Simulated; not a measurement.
# Ga2S3: one candidate structure

Where does Ga2S3 go from the start given, Ga3Ni2 type (P-3m1, No. 164)?

Program: an electronic-structure code. Level of theory: DFT PBE, scalar-relativistic, plane waves, PAW. These are calculated values, not measurements.

### 1 The system as given

It takes space group P-3m1 (No. 164, trigonal). The conventional cell has a = 4.682 Å, b = 4.682 Å, c = 5.653 Å, α = 90.00°, β = 90.00°, γ = 120.00°. Ga (site symmetry 3m) has 8 S at 2.75 to 3.02 Å and 3 Ga at 3.12 Å as nearest neighbours. Around S (site symmetry -3m) lie 6 Ga at 2.81 Å. Around S (site symmetry 3m) lie 5 Ga at 2.75 to 3.02 Å.

Structure file:

```
CELL_PARAMETERS angstrom
4.68154 0.00000 0.00000
-2.34077 4.05434 0.00000
0.00000 0.00000 5.65253
ATOMIC_POSITIONS crystal
Ga 0.33333 0.66667 0.13800
Ga 0.66667 0.33333 0.86200
S 0.00000 0.00000 0.00000
S 0.33333 0.66667 0.62500
S 0.66667 0.33333 0.37500
```

### 2 Quick check of gap, pressure and forces

File input.yaml:

```yaml
crystal:
  lattice:
    - [4.6815440076, 0.0, 0.0]
    - [-2.3407720038, 4.0543360395, 0.0]
    - [0.0, 0.0, 5.6525326567]
  atoms:
    - { symbol: Ga, position: [0.3333333333, 0.6666666667, 0.138] }
    - { symbol: Ga, position: [0.6666666667, 0.3333333333, 0.862] }
    - { symbol: S, position: [0.0, 0.0, 0.0] }
    - { symbol: S, position: [0.3333333333, 0.6666666667, 0.625] }
    - { symbol: S, position: [0.6666666667, 0.3333333333, 0.375] }
basis:
  ecutwfc: 420
kpoints:
  mp_grid: { grid: [6, 6, 4] }
hamiltonian:
  xc: pbe
scf:
  occupations: { method: gaussian, width: 0.1 }
  lower_state_search: "off"
output:
  forces: true
  stress: true
  eigenvalues: true
```

On the command line:

```
> dft run input.yaml --threads 1 --pin off --max-ram 2560MiB --backend cpu --events-out ev --progress --plain --runs-dir out
```

The log of the run:

```text
[... 32 lines left out ...]
SCF 1 converged in 7 iterations: F = -10270.451188 eV  dr2 = 3.95e-8
SCF converged after 7 iterations
Free energy (F): -10270.451188 eV
Harris-Foulkes:  -10270.451188 eV  (|F-HF|=1.08e-8)
Internal energy: -10270.421926 eV  (E = F + TS)
E sigma→0 (E₀):  -10270.436557 eV
Entropy (-TS):   -0.029262 eV (-5.852 meV/atom)
Fermi energy:    5.869054 eV
--- Per-component energies (eV) ---
  E_band       = -155.409578
  E_kinetic    = 536.157020
  E_local      = -4738.877817  (includes V_loc(G=0)·N_el)
  E_nonlocal   = 934.933034
  E_hartree    = 2157.272693
  E_xc         = -422.521828
  E_vxc        = -368.536733  (∫ρ·V_xc dr)
  E_paw        = -5775.855664  (= ΣΔE_a)
  E_vpaw       = -833.632190  (= ΣTr[D̂ρ^β])
  E_aug_tail   = -0.000241  (compensation charges beyond the density's cutoff)
  E_ewald      = -2961.529122
  E_smearing   = -0.029262  (= −TS)
  E_closure    = -0.000000  (closes the sum)
  Σ components = -10270.451188   (vs F -10270.451188, Δ=0.00e0)
--- Forces (eV/Å), atoms counted from 1 ---
  atom   1  Ga     0.00000000    -0.00000000     0.79960916
  atom   2  Ga    -0.00000000     0.00000000    -0.79960916
  atom   3  S      0.00000000     0.00000000     0.00000000
  atom   4  S     -0.00000000     0.00000000     0.08152319
  atom   5  S     -0.00000000    -0.00000000    -0.08152319
  max |Σ_I F_I| component: 2.22e-16 eV/Å
--- Stress (GPa, compression-positive) ---
       -4.580295      -0.000000      -0.000000
        0.000000      -4.580295       0.000000
       -0.000000       0.000000      -6.688957
  P = ⅓ Tr σ = -5.2832 GPa (-52.832 kbar)
--- Band table (eV; the first three rows and the last of 24) ---
  k-point 0: bands = ["-8.7261", "-8.7261", "-8.7234", "-8.7182", "-8.7182", "-8.6846", "-8.6397", "-8.6397", "-8.6053", "-8.6053", "-7.6712", "-5.8875", "-5.0148", "1.1247", "1.4359", "2.9652", "2.9652", "3.0628", "3.0628", "4.0795", "4.9286", "5.4929", "5.4929", "5.8394", "7.9798", "7.9798", "10.9241"]
  k-point 1: bands = ["-8.7264", "-8.7264", "-8.7191", "-8.7191", "-8.7123", "-8.6797", "-8.6386", "-8.6386", "-8.6056", "-8.6056", "-7.4931", "-6.2967", "-4.8706", "0.6125", "2.4191", "2.9768", "2.9768", "3.2457", "3.2457", "3.2774", "5.1608", "5.1608", "5.5080", "6.6635", "7.6352", "7.6352", "9.7633"]
  k-point 2: bands = ["-8.7266", "-8.7266", "-8.7201", "-8.7201", "-8.6985", "-8.6787", "-8.6374", "-8.6374", "-8.6060", "-8.6060", "-7.0429", "-6.9187", "-4.7822", "0.4504", "2.6689", "3.0034", "3.0034", "3.3037", "3.4783", "3.4783", "4.7794", "4.7794", "6.2684", "6.7868", "7.3683", "7.3683", "9.1952"]
  k-point 23: bands = ["-8.7668", "-8.7094", "-8.6981", "-8.6981", "-8.6777", "-8.6777", "-8.6561", "-8.6476", "-8.6476", "-8.6136", "-6.2550", "-5.9776", "-5.9776", "-0.9937", "-0.9937", "1.8192", "3.9416", "3.9416", "4.8903", "5.0850", "5.2100", "5.2100", "6.4490", "6.4490", "9.3426", "9.6986", "9.6986"]
```

It took 7.6 s on 1 thread of AMD EPYC (Zen 3), shared host; peak memory 0.39 GiB.

From the probe: pressure -5.3 GPa, largest force 0.80 eV/Å, gap on this mesh none (metal). Stress or forces are large, so a loose relaxation on a coarse mesh comes first.

### 3 A loose first relaxation

Edit input.yaml of step 2 so:

```diff
@@ -24 +24,6 @@
   eigenvalues: true
+relax:
+  adjacent_minimum: "off"
+  f_tol: 0.04
+  max_steps: 70
+  cell: { stress_tol: 0.4 }
```

On the command line:

```
> dft run input.yaml --threads 1 --pin off --max-ram 2560MiB --backend cpu --events-out ev --progress --plain --runs-dir out
```

The log of the run:

```text
Warning: RAYON_NUM_THREADS=1 ignored (pool sized by the plan → 1); use --threads N
Engine: dft, x86_64-unknown-linux-gnu
Pseudopotentials: kind: paw
Pseudopotential: Ga, paw, valence charge 13, recommended cutoff 420 eV (normal), Ga.paw
Pseudopotential: S, paw, valence charge 6, recommended cutoff 420 eV (normal), S.paw
Functional definition: PBE
  parameter kappa = 0.804
  parameter beta = 0.06672455060314922
  exchange = pbe_x(kappa = kappa, mu = beta*pi^2/3)
  correlation = pbe_c(beta = beta)
Crystal: 5 atoms, lattice volume = 107.288 Å³
Basis set: ecut = 420 eV, 2101 PW (Γ), exchange–correlation on 64×64×80 points (8 copies of the dense FFT grid, shifted against one another)
Bands: 27, of which v1, the nominal top of the filled ones, is band 22 counted from 1 (21 counted from 0)
Symmetry: 12 space group operations
Space group: P-3m1 (ITA 164), of the structure as read, at distance tolerance 4.8e-5 Å
k-points: 24 of 144
Non-local potential: Ga, projectors of the file, l = 0: 2, l = 1: 2, l = 2: 3, l = 3: 1
Non-local potential: S, projectors of the file, l = 0: 2, l = 1: 2, l = 2: 2
PAW form: soft (Blöchl's): semilocal exchange-correlation on the pseudo side does not see the compensation charge
PAW one-centre angular grid: Ga, 590 points (default); XC on 64 Gauss nodes
PAW one-centre angular grid: S, 110 points (default); XC on 64 Gauss nodes
Initial density: superposition of atomic densities (neutral atoms: chi_scale 0, normalization atom), corrected by the library's trained network
Initial wavefunctions: pseudopotential atomic-orbital guess
Functional: x = pbe(κ = 0.804, μ = 0.2195149727645171), c = pbe(β = 0.06672455060314922)
SCF iter   1: F=—  HF=-10270.460078 eV  |F-HF|=—  |Δ(HF+E_count)|=         —  Δρ=4.61e-3  dr2=5.72e-2  ethr=1.77e-3  ⟨swp⟩=5.5  Hψ=2804  notcnv=0
preconditioner: auto → LDOS  [metal: Δε(μ)=0.003 eV  Ē_g=12.017 eV  σ=0.100 eV  W_gap=0.02  n_scr=22 (ndim 8)  ℏωp=23.8 eV  f_vac=0.037  D(μ)=5.95/eV (n_scr^D=58)  β→1.0]
SCF iter   2: F=—  HF=-10270.452745 eV  |F-HF|=—  |Δ(HF+E_count)|=   7.33e-3  Δρ=2.06e-3  dr2=8.13e-3  ethr=1.30e-4  ⟨swp⟩=2.0  Hψ=1369  notcnv=0
SCF iter   3: F=—  HF=-10270.453956 eV  |F-HF|=—  |Δ(HF+E_count)|=   1.21e-3  Δρ=1.91e-3  dr2=3.81e-3  ethr=1.85e-5  ⟨swp⟩=2.0  Hψ=1179  notcnv=0
SCF iter   4: F=—  HF=-10270.451055 eV  |F-HF|=—  |Δ(HF+E_count)|=   2.90e-3  Δρ=2.43e-4  dr2=1.59e-4  ethr=8.65e-6  ⟨swp⟩=2.0  Hψ=1163  notcnv=0
SCF iter   5: F=—  HF=-10270.451043 eV  |F-HF|=—  |Δ(HF+E_count)|=   1.18e-5  Δρ=9.50e-5  dr2=1.12e-5  ethr=3.60e-7  ⟨swp⟩=2.6  Hψ=1264  notcnv=0
SCF iter   6: F=—  HF=-10270.451188 eV  |F-HF|=—  |Δ(HF+E_count)|=   1.44e-4  Δρ=2.26e-5  dr2=1.11e-6  ethr=2.55e-8  ⟨swp⟩=2.0  Hψ=834  notcnv=0
SCF iter   7: F=-10270.451188 eV  HF=-10270.451188 eV  |F-HF|=1.08e-8  |Δ(HF+E_count)|=   2.24e-9  Δρ=6.04e-6  dr2=3.95e-8  ethr=2.27e-10  ⟨swp⟩=3.3  Hψ=2706  notcnv=0
SCF 1 converged in 7 iterations: F = -10270.451188 eV  dr2 = 3.95e-8
relax step   1: F+E_penalty+E_count = -10270.45118770 eV  Δ(F+E_penalty+E_count) = +0.000e0 eV  max|allowed force component| = 7.996e-1 eV/Å  Δτ_max = 0.0000 Å  P = -5.283 GPa  Ω = 107.288 Å³  (7 SCF iters, dr2 threshold 1.00e-7 eV, accepted)
Crystal: 5 atoms, lattice volume = 95.673 Å³
Basis set: ecut = 420 eV, 1861 PW (Γ), exchange–correlation on 64×64×80 points (8 copies of the dense FFT grid, shifted against one another)
Initial density: handed on by an earlier stage of this run
Initial wavefunctions: those handed on with the density
iter 1 solved again at ethr=6.07e-4 eV; its pass at ethr=3.10e-3 eV (dr2=2.67e-1 eV) is discarded
SCF iter   1: F=—  HF=-10271.218965 eV  |F-HF|=—  |Δ(HF+E_count)|=         —  Δρ=2.02e-2  dr2=2.69e-1  ethr=6.07e-4  ⟨swp⟩=1.0  Hψ=3416  notcnv=0
preconditioner: auto → LDOS  [metal: Δε(μ)=0.026 eV  Ē_g=12.635 eV  σ=0.100 eV  W_gap=0.15  n_scr=22 (ndim 8)  ℏωp=25.2 eV  f_vac=0.024  D(μ)=3.93/eV (n_scr^D=22)  β→1.0]
SCF iter   2: F=—  HF=-10271.183486 eV  |F-HF|=—  |Δ(HF+E_count)|=   3.55e-2  Δρ=8.29e-3  dr2=7.97e-2  ethr=6.07e-4  ⟨swp⟩=2.8  Hψ=1327  notcnv=0
SCF iter   3: F=—  HF=-10271.159320 eV  |F-HF|=—  |Δ(HF+E_count)|=   2.42e-2  Δρ=2.98e-3  dr2=1.94e-2  ethr=1.81e-4  ⟨swp⟩=2.1  Hψ=1300  notcnv=0
SCF iter   4: F=—  HF=-10271.155184 eV  |F-HF|=—  |Δ(HF+E_count)|=   4.14e-3  Δρ=1.43e-3  dr2=5.94e-3  ethr=4.41e-5  ⟨swp⟩=2.0  Hψ=912  notcnv=0
SCF iter   5: F=—  HF=-10271.154455 eV  |F-HF|=—  |Δ(HF+E_count)|=   7.29e-4  Δρ=7.45e-4  dr2=1.08e-3  ethr=1.35e-5  ⟨swp⟩=2.0  Hψ=988  notcnv=0
SCF iter   6: F=—  HF=-10271.154144 eV  |F-HF|=—  |Δ(HF+E_count)|=   3.11e-4  Δρ=2.12e-4  dr2=1.12e-4  ethr=2.46e-6  ⟨swp⟩=2.0  Hψ=1118  notcnv=0
SCF iter   7: F=—  HF=-10271.154200 eV  |F-HF|=—  |Δ(HF+E_count)|=   5.63e-5  Δρ=5.61e-5  dr2=3.84e-6  ethr=2.54e-7  ⟨swp⟩=2.0  Hψ=749  notcnv=0
SCF iter   8: F=-10271.154202 eV  HF=-10271.154202 eV  |F-HF|=5.35e-8  |Δ(HF+E_count)|=   1.40e-6  Δρ=9.42e-6  dr2=6.82e-8  ethr=1.14e-9  ⟨swp⟩=4.1  Hψ=2713  notcnv=0
SCF 2 converged in 8 iterations: F = -10271.154202 eV  dr2 = 6.82e-8
relax step   2: F+E_penalty+E_count = -10271.15420187 eV  Δ(F+E_penalty+E_count) = -7.030e-1 eV  max|allowed force component| = 8.051e-1 eV/Å  Δτ_max = 0.1966 Å  P = -1.486 GPa  Ω = 95.673 Å³  energy of the carried Pulay correction = +1.504e-3 eV  (8 SCF iters, dr2 threshold 5.00e-7 eV, accepted)
Crystal: 5 atoms, lattice volume = 91.153 Å³
Basis set: ecut = 420 eV, 1811 PW (Γ), exchange–correlation on 64×64×80 points (8 copies of the dense FFT grid, shifted against one another)
iter 1 solved again at ethr=4.70e-4 eV; its pass at ethr=3.10e-3 eV (dr2=2.07e-1 eV) is discarded
SCF iter   1: F=—  HF=-10271.596458 eV  |F-HF|=—  |Δ(HF+E_count)|=         —  Δρ=2.15e-2  dr2=2.08e-1  ethr=4.70e-4  ⟨swp⟩=1.0  Hψ=3406  notcnv=0
preconditioner: auto → LDOS  [metal: Δε(μ)=0.020 eV  Ē_g=12.943 eV  σ=0.100 eV  W_gap=0.11  n_scr=22 (ndim 8)  ℏωp=25.8 eV  f_vac=0.025  D(μ)=4.06/eV (n_scr^D=28)  β→1.0]
SCF iter   2: F=—  HF=-10271.571347 eV  |F-HF|=—  |Δ(HF+E_count)|=   2.51e-2  Δρ=8.57e-3  dr2=8.59e-2  ethr=4.70e-4  ⟨swp⟩=2.8  Hψ=1342  notcnv=0
SCF iter   3: F=—  HF=-10271.540801 eV  |F-HF|=—  |Δ(HF+E_count)|=   3.05e-2  Δρ=2.29e-3  dr2=7.50e-3  ethr=1.95e-4  ⟨swp⟩=2.0  Hψ=1296  notcnv=0
SCF iter   4: F=—  HF=-10271.538499 eV  |F-HF|=—  |Δ(HF+E_count)|=   2.30e-3  Δρ=8.44e-4  dr2=1.50e-3  ethr=1.71e-5  ⟨swp⟩=2.0  Hψ=1183  notcnv=0
SCF iter   5: F=—  HF=-10271.538306 eV  |F-HF|=—  |Δ(HF+E_count)|=   1.93e-4  Δρ=4.77e-4  dr2=4.49e-4  ethr=3.41e-6  ⟨swp⟩=2.0  Hψ=995  notcnv=0
SCF iter   6: F=—  HF=-10271.538281 eV  |F-HF|=—  |Δ(HF+E_count)|=   2.54e-5  Δρ=2.30e-4  dr2=1.31e-4  ethr=1.02e-6  ⟨swp⟩=2.0  Hψ=1173  notcnv=0
SCF iter   7: F=—  HF=-10271.538258 eV  |F-HF|=—  |Δ(HF+E_count)|=   2.31e-5  Δρ=6.39e-5  dr2=7.12e-6  ethr=2.99e-7  ⟨swp⟩=1.8  Hψ=703  notcnv=0
SCF iter   8: F=-10271.538257 eV  HF=-10271.538257 eV  |F-HF|=4.86e-9  |Δ(HF+E_count)|=   6.59e-7  Δρ=8.24e-6  dr2=6.41e-8  ethr=1.14e-9  ⟨swp⟩=4.6  Hψ=2891  notcnv=0
SCF 3 converged in 8 iterations: F = -10271.538257 eV  dr2 = 6.41e-8
relax step   3: F+E_penalty+E_count = -10271.53825715 eV  Δ(F+E_penalty+E_count) = -3.841e-1 eV  max|allowed force component| = 5.718e-1 eV/Å  Δτ_max = 0.1955 Å  P = +1.521 GPa  Ω = 91.153 Å³  energy of the carried Pulay correction = +2.138e-3 eV  (8 SCF iters, dr2 threshold 5.00e-7 eV, accepted)
[... from here on, the SCF cycles and remarks between the steps are left out ...]
relax step   4: F+E_penalty+E_count = -10271.71697352 eV  Δ(F+E_penalty+E_count) = -1.787e-1 eV  max|allowed force component| = 3.400e-1 eV/Å  Δτ_max = 0.1928 Å  P = +2.000 GPa  Ω = 91.149 Å³  energy of the carried Pulay correction = +2.138e-3 eV  (8 SCF iters, dr2 threshold 5.00e-7 eV, accepted)
relax step   5: F+E_penalty+E_count = -10271.77500993 eV  Δ(F+E_penalty+E_count) = -5.804e-2 eV  max|allowed force component| = 2.454e-1 eV/Å  Δτ_max = 0.0978 Å  P = +0.246 GPa  Ω = 93.457 Å³  energy of the carried Pulay correction = +1.811e-3 eV  (7 SCF iters, dr2 threshold 5.00e-7 eV, accepted)
relax step   6: F+E_penalty+E_count = -10271.76536134 eV  Δ(F+E_penalty+E_count) = +9.649e-3 eV  max|allowed force component| = 3.870e-1 eV/Å  Δτ_max = 0.1945 Å  P = -0.628 GPa  Ω = 95.314 Å³  energy of the carried Pulay correction = +1.554e-3 eV  (7 SCF iters, dr2 threshold 5.00e-7 eV, rejected (line search))
relax step   7: F+E_penalty+E_count = -10271.81875938 eV  Δ(F+E_penalty+E_count) = -4.375e-2 eV  max|allowed force component| = 1.240e-1 eV/Å  Δτ_max = 0.0740 Å  P = -0.515 GPa  Ω = 94.526 Å³  energy of the carried Pulay correction = +1.662e-3 eV  (9 SCF iters, accepted)
relax step   8: F+E_penalty+E_count = -10271.83613476 eV  Δ(F+E_penalty+E_count) = -1.738e-2 eV  max|allowed force component| = 3.369e-2 eV/Å  Δτ_max = 0.0573 Å  P = -0.169 GPa  Ω = 94.056 Å³  energy of the carried Pulay correction = +1.728e-3 eV  (7 SCF iters, dr2 threshold 5.00e-7 eV, accepted)
relax step   9: F+E_penalty+E_count = -10271.83694182 eV  Δ(F+E_penalty+E_count) = -8.071e-4 eV  max|allowed force component| = 7.343e-2 eV/Å  Δτ_max = 0.0253 Å  P = +0.061 GPa  Ω = 93.948 Å³  energy of the carried Pulay correction = +1.743e-3 eV  (7 SCF iters, dr2 threshold 5.00e-7 eV, accepted)
relax step  10: F+E_penalty+E_count = -10271.83865317 eV  Δ(F+E_penalty+E_count) = -1.711e-3 eV  max|allowed force component| = 2.376e-3 eV/Å  Δτ_max = 0.0126 Å  P = -0.067 GPa  Ω = 93.947 Å³  energy of the carried Pulay correction = +1.743e-3 eV  (6 SCF iters, dr2 threshold 3.37e-7 eV, accepted)
Basis set: ecut = 420 eV, 1847 PW (Γ), exchange–correlation on 64×64×72 points (8 copies of the dense FFT grid, shifted against one another)
Initial wavefunctions: pseudopotential atomic-orbital guess (no wavefunctions were taken with the density)
iter 1 solved again at ethr=4.69e-8 eV; its pass at ethr=3.10e-3 eV (dr2=2.06e-5 eV) is discarded
SCF iter   1: F=—  HF=-10271.836443 eV  |F-HF|=—  |Δ(HF+E_count)|=         —  Δρ=1.44e-4  dr2=6.79e-6  ethr=4.69e-8  ⟨swp⟩=3.0  Hψ=4751  notcnv=0
preconditioner: auto → LDOS  [metal: Δε(μ)=0.027 eV  Ē_g=12.866 eV  σ=0.100 eV  W_gap=0.15  n_scr=20 (ndim 8)  ℏωp=25.4 eV  f_vac=0.039  D(μ)=4.46/eV (n_scr^D=40)  β→1.0]
SCF iter   2: F=—  HF=-10271.836419 eV  |F-HF|=—  |Δ(HF+E_count)|=   2.43e-5  Δρ=1.09e-4  dr2=5.95e-6  ethr=1.54e-8  ⟨swp⟩=2.0  Hψ=1177  notcnv=0
SCF iter   3: F=—  HF=-10271.836415 eV  |F-HF|=—  |Δ(HF+E_count)|=   3.91e-6  Δρ=5.62e-5  dr2=2.23e-6  ethr=1.35e-8  ⟨swp⟩=2.0  Hψ=1181  notcnv=0
SCF iter   4: F=—  HF=-10271.836412 eV  |F-HF|=—  |Δ(HF+E_count)|=   2.97e-6  Δρ=1.81e-5  dr2=2.67e-7  ethr=5.06e-9  ⟨swp⟩=2.2  Hψ=953  notcnv=0
SCF iter   5: F=—  HF=-10271.836412 eV  |F-HF|=—  |Δ(HF+E_count)|=   2.83e-7  Δρ=3.48e-6  dr2=1.69e-8  ethr=6.07e-10  ⟨swp⟩=2.6  Hψ=1106  notcnv=0
SCF iter   6: F=-10271.836412 eV  HF=-10271.836412 eV  |F-HF|=2.11e-9  |Δ(HF+E_count)|=   9.31e-9  Δρ=1.20e-6  dr2=2.82e-9  ethr=7.27e-12  ⟨swp⟩=2.9  Hψ=2522  notcnv=0
SCF 11 converged in 6 iterations: F = -10271.836412 eV  dr2 = 2.82e-9
relax step  11: F+E_penalty+E_count = -10271.83641171 eV  Δ(F+E_penalty+E_count) = +2.241e-3 eV  max|allowed force component| = 2.378e-3 eV/Å  Δτ_max = 0.0000 Å  P = -0.060 GPa  Ω = 93.947 Å³  stress off target by 9.44e-2 GPa  SCF on the basis re-selected at this cell (its energy is not comparable with the rows above)  (6 SCF iters)
basis re-selected at this cell: Δ(F+E_penalty+E_count) = +2.241e-3 eV, ΔP = +0.007 GPa vs the last step (what re-selecting the basis moved, of the pressure what is left beyond the Pulay correction that the steps carried, after the strain that the cell walked since its last selection, with what the two solves' SCF thresholds leave and, on support functions, any second-order correction that the steps lacked; it is no measure of the basis error at this ecutwfc). The dense FFT grid was sized anew with the basis: this SCF ran on 32×32×36 points, the steps before it on 32×32×40, so part of this shift can come from that change (see relax.cell in the input reference). This SCF's stress stands 9.44e-2 GPa from its target on what of the cell is left free (relax.cell.stress_tol is 4.00e-1 GPa) and its largest allowed force component is 2.38e-3 eV/Å (relax.f_tol is 4.00e-2 eV/Å): within both
SCF converged after 6 iterations
Free energy (F): -10271.836412 eV
Harris-Foulkes:  -10271.836412 eV  (|F-HF|=2.11e-9)
Internal energy: -10271.814096 eV  (E = F + TS)
E sigma→0 (E₀):  -10271.825254 eV
Entropy (-TS):   -0.022316 eV (-4.463 meV/atom)
Fermi energy:    7.785686 eV
--- Per-component energies (eV) ---
  E_band       = -90.422910
  E_kinetic    = 545.856604
  E_local      = -4426.294366  (includes V_loc(G=0)·N_el)
  E_nonlocal   = 938.341946
  E_hartree    = 2033.633587
  E_xc         = -426.323165
  E_vxc        = -374.095486  (∫ρ·V_xc dr)
  E_paw        = -5780.645312  (= ΣΔE_a)
  E_vpaw       = -841.498033  (= ΣTr[D̂ρ^β])
  E_aug_tail   = -0.000239  (compensation charges beyond the density's cutoff)
  E_ewald      = -3156.383150
  E_smearing   = -0.022316  (= −TS)
  E_closure    = 0.000000  (closes the sum)
  Σ components = -10271.836412   (vs F -10271.836412, Δ=0.00e0)
--- Forces (eV/Å), atoms counted from 1 ---
  atom   1  Ga     0.00000000     0.00000000     0.00237841
  atom   2  Ga    -0.00000000    -0.00000000    -0.00237841
  atom   3  S      0.00000000     0.00000000     0.00000000
  atom   4  S      0.00000000     0.00000000     0.00192488
  atom   5  S     -0.00000000    -0.00000000    -0.00192488
  max |Σ_I F_I| component: 2.78e-17 eV/Å
--- Stress (GPa, compression-positive) ---
       -0.042302       0.000000      -0.000000
        0.000000      -0.042302      -0.000000
       -0.000000      -0.000000      -0.094390
  P = ⅓ Tr σ = -0.0597 GPa (-0.597 kbar)
--- Band table (eV; the first three rows and the last of 24) ---
  k-point 0: bands = ["-7.2653", "-7.0863", "-7.0033", "-7.0033", "-6.9995", "-6.9995", "-6.9867", "-6.9867", "-6.9471", "-6.9471", "-6.9403", "-4.2640", "-3.2285", "2.6681", "3.2296", "3.8317", "3.8317", "4.2749", "4.2749", "5.4251", "6.1705", "6.5538", "6.5538", "7.7543", "11.3175", "11.3175", "12.7462"]
  k-point 1: bands = ["-7.2181", "-7.0149", "-7.0149", "-7.0121", "-7.0027", "-7.0027", "-6.9741", "-6.9741", "-6.9464", "-6.9464", "-6.8188", "-4.8687", "-3.0013", "2.3316", "3.9116", "4.0106", "4.0106", "4.3716", "4.3716", "4.4786", "6.1141", "6.1141", "7.4945", "8.5424", "10.4320", "10.4320", "12.9447"]
  k-point 2: bands = ["-7.1098", "-7.1009", "-7.0199", "-7.0199", "-7.0088", "-7.0088", "-6.9633", "-6.9633", "-6.9476", "-6.9476", "-6.4282", "-5.5293", "-2.8777", "2.5412", "2.9425", "4.1958", "4.1958", "4.5939", "4.5939", "5.4772", "5.5699", "5.5699", "8.2235", "9.4822", "9.9137", "9.9137", "11.9939"]
  k-point 23: bands = ["-7.0647", "-7.0647", "-7.0298", "-7.0258", "-7.0258", "-6.9909", "-6.9846", "-6.9784", "-6.9784", "-6.9568", "-5.0868", "-5.0868", "-4.3230", "0.0247", "0.0247", "2.6777", "4.9575", "5.8938", "5.8938", "6.5384", "6.5384", "7.5187", "9.7762", "9.7762", "11.2487", "11.2487", "13.1187"]
--- Relaxed structure (10 steps of the walk, 9 accepted, 1 SCFs on fresh bases) ---
  F+E_penalty+E_count = -10271.83641171 eV   max|allowed force component| = 2.378e-3 eV/Å   (the final SCF, on the basis selected at the relaxed cell)
  cell:  # Å, volume = 93.9472 Å³
    - [4.561521750519091, -1.018318357739268e-32, -6.199574414391417e-17]
    - [-2.2807608752595456, 3.950393715864796, 3.099787207195708e-17]
    - [-7.48541437999323e-17, 1.4128088130203277e-32, 5.2135514567285695]
  atoms:
    - { symbol: Ga, position: [0.33333333333333326, 0.6666666666666665, 0.2283051148345994] }
    - { symbol: Ga, position: [0.6666666666666666, 0.33333333333333326, 0.771694885165401] }
    - { symbol: S, position: [2.0027956740363933e-34, 4.0535865877802145e-34, 1.4730870550246165e-18] }
    - { symbol: S, position: [0.33333333333333326, 0.6666666666666665, 0.7345474492304229] }
    - { symbol: S, position: [0.6666666666666666, 0.33333333333333326, 0.26545255076957713] }
```

It took 1.9 min on 1 thread of AMD EPYC (Zen 3), shared host; peak memory 0.41 GiB.

Step by step:

```csv
step,energy from step 1 (eV/cell),largest force component (eV/Å),pressure (GPa),volume (Å³)
1,0.0000,0.7996,-5.28,107.29
2,-0.7030,0.8051,-1.49,95.67
3,-1.0871,0.5718,1.52,91.15
4,-1.2658,0.3400,2.00,91.15
5,-1.3238,0.2454,0.25,93.46
6,-1.3142,0.3870,-0.63,95.31
7,-1.3676,0.1240,-0.51,94.53
8,-1.3849,0.0337,-0.17,94.06
9,-1.3858,0.0734,0.06,93.95
10,-1.3875,0.0024,-0.07,93.95
11,-1.3852,0.0024,-0.06,93.95
```

Step 1 is the start. Step 11 repeats the geometry before it on a plane-wave basis chosen anew for that cell, so its energy need not be comparable with the rows above. Step 6 was tried and not accepted.

|  | before | after | change |
| --- | --- | --- | --- |
| a (Å) | 4.682 | 4.562 | -2.6 % |
| b (Å) | 4.682 | 4.562 | -2.6 % |
| c (Å) | 5.653 | 5.214 | -7.8 % |
| volume (Å³/atom) | 21.46 | 18.79 | -12.4 % |
| shortest distance (Å) | 2.753 | 2.574 | -6.5 % |
| space group (0.01 Å) | P-3m1 | P-3m1 | same |

Forces and stress were held to the start's 12 operations: a distortion of lower symmetry was not tested.

(Part 1 of 2 ends here.)
